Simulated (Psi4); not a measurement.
# TPSSh/def2-TZVP (density fitting, core potential, sweep point 1) run of CH6Sn (SMILES [CH3][SnH3])

We compute a single-point energy of CH6Sn. 

The calculation is run with Psi4 1.11.

5 further runs of the same task are left out: 5 set aside as unsound or not needed.

### 1 The system as given

The species is CH6Sn (8 atoms), meant as a singlet with charge 0. As SMILES, `[CH3][SnH3]`. The coordinates come from a PBE0-D4/def2-TZVP relaxation.

Bond lengths: C1–Sn2 2.140 Å, C1–H3 1.090 Å, C1–H4 1.090 Å, C1–H5 1.090 Å, Sn2–H6 1.709 Å, Sn2–H7 1.709 Å, Sn2–H8 1.709 Å. Some angles: C1–Sn2–H6 110.1°, C1–Sn2–H7 110.1°, C1–Sn2–H8 110.1°, Sn2–C1–H3 110.0°, Sn2–C1–H4 110.0°, Sn2–C1–H5 110.0°, H6–Sn2–H7 108.8°, H6–Sn2–H8 108.8°, H7–Sn2–H8 108.8°, H3–C1–H4 109.0°.

### 2 The energy at TPSSh/def2-TZVP (density fitting, core potential, sweep point 1)

File input.dat:

```
memory 1.6 GB

molecule {
  0 1
  C      1.094500     0.367400    -0.110600
  Sn    -0.919400    -0.329100     0.082100
  H      1.300500     0.627700    -1.148800
  H      1.789300    -0.411200     0.204000
  H      1.244600     1.249200     0.512300
  H     -2.012000     0.886800    -0.417500
  H     -1.156700    -1.716400    -0.887800
  H     -1.248700    -0.731500     1.710400
  units angstrom
  symmetry c1
}

set {
  basis    def2-TZVP
  scf_type df
  guess    sad
}

e = energy('tpssh')
print_variables()
```

The run is started by

```console
$ psi4 -i input.dat -o output.dat -n 1
```

output.dat:

```text
[...]
    !!!  WARNING: ECP capability is in beta. Please check occupations closely.  !!!
[...]
  Running in c1 symmetry.
[...]
  Nuclear repulsion =   80.491966809413057
[...]
  Multiplicity = 1
[...]
  Nalpha       = 17
  Nbeta        = 17
[...]
    Number of basis functions: 117
[...]
 WARNING: Atomic UHF is not converging! Try casting from a smaller basis or call Rob at CCMST.
   -------------------------
[...]
   @DF-RKS iter   1:  -255.47376064919297   -1.05915e+00   8.37592e-03 ADIIS/DIIS
[...]
   @DF-RKS iter   8:  -255.94028749696361   -2.62494e-07   6.13598e-07 DIIS
[...]
    Orbital Energies [Eh]
    ---------------------
    Doubly Occupied:
       1A    -10.109608     2A     -5.010601     3A     -3.363800
       4A     -3.363800     5A     -3.363032     6A     -0.971831
       7A     -0.971830     8A     -0.971501     9A     -0.967525
      10A     -0.967525    11A     -0.673887    12A     -0.483386
      13A     -0.393799    14A     -0.393784    15A     -0.304735
      16A     -0.304732    17A     -0.285610
[...]
  @DF-RKS Final Energy:  -255.94028749696361
   => Energetics <=
    Nuclear Repulsion Energy =             80.4919668094130571
    One-Electron Energy =                -591.2369874212115519
    Two-Electron Energy =                 277.9988697592249309
    DFT Exchange-Correlation Energy =     -23.1941366443899852
    Empirical Dispersion Energy =           0.0000000000000000
    VV10 Nonlocal Energy =                  0.0000000000000000
    Total Energy =                       -255.9402874969635491
[...]
 Multipole Moments:
 ------------------------------------------------------------------------------------
     Multipole            Electronic (a.u.)      Nuclear  (a.u.)        Total (a.u.)
 ------------------------------------------------------------------------------------
 L = 1.  Multiply by 2.5417464519 to convert [e a0] to [Debye]
 Dipole X            :        -18.9893117           19.2956723            0.3063605
 Dipole Y            :         -6.5675392            6.6734494            0.1059103
 Dipole Z            :          1.8170811           -1.8464556           -0.0293745
 Magnitude           :                                                    0.3254791
[...]
```

It took 28 s on 1 thread of AMD EPYC 7R43 (Zen 3), shared host; peak memory 0.87 GiB.

### 3 Outcome

At TPSSh/def2-TZVP (density fitting, core potential, sweep point 1):

| quantity | value |
| --- | --- |
| total energy | -255.94029 Eh |
| dipole moment | 0.83 D |
| HOMO energy | -7.77 eV |
| LUMO energy | 0.02 eV |
| HOMO–LUMO gap | 7.79 eV |
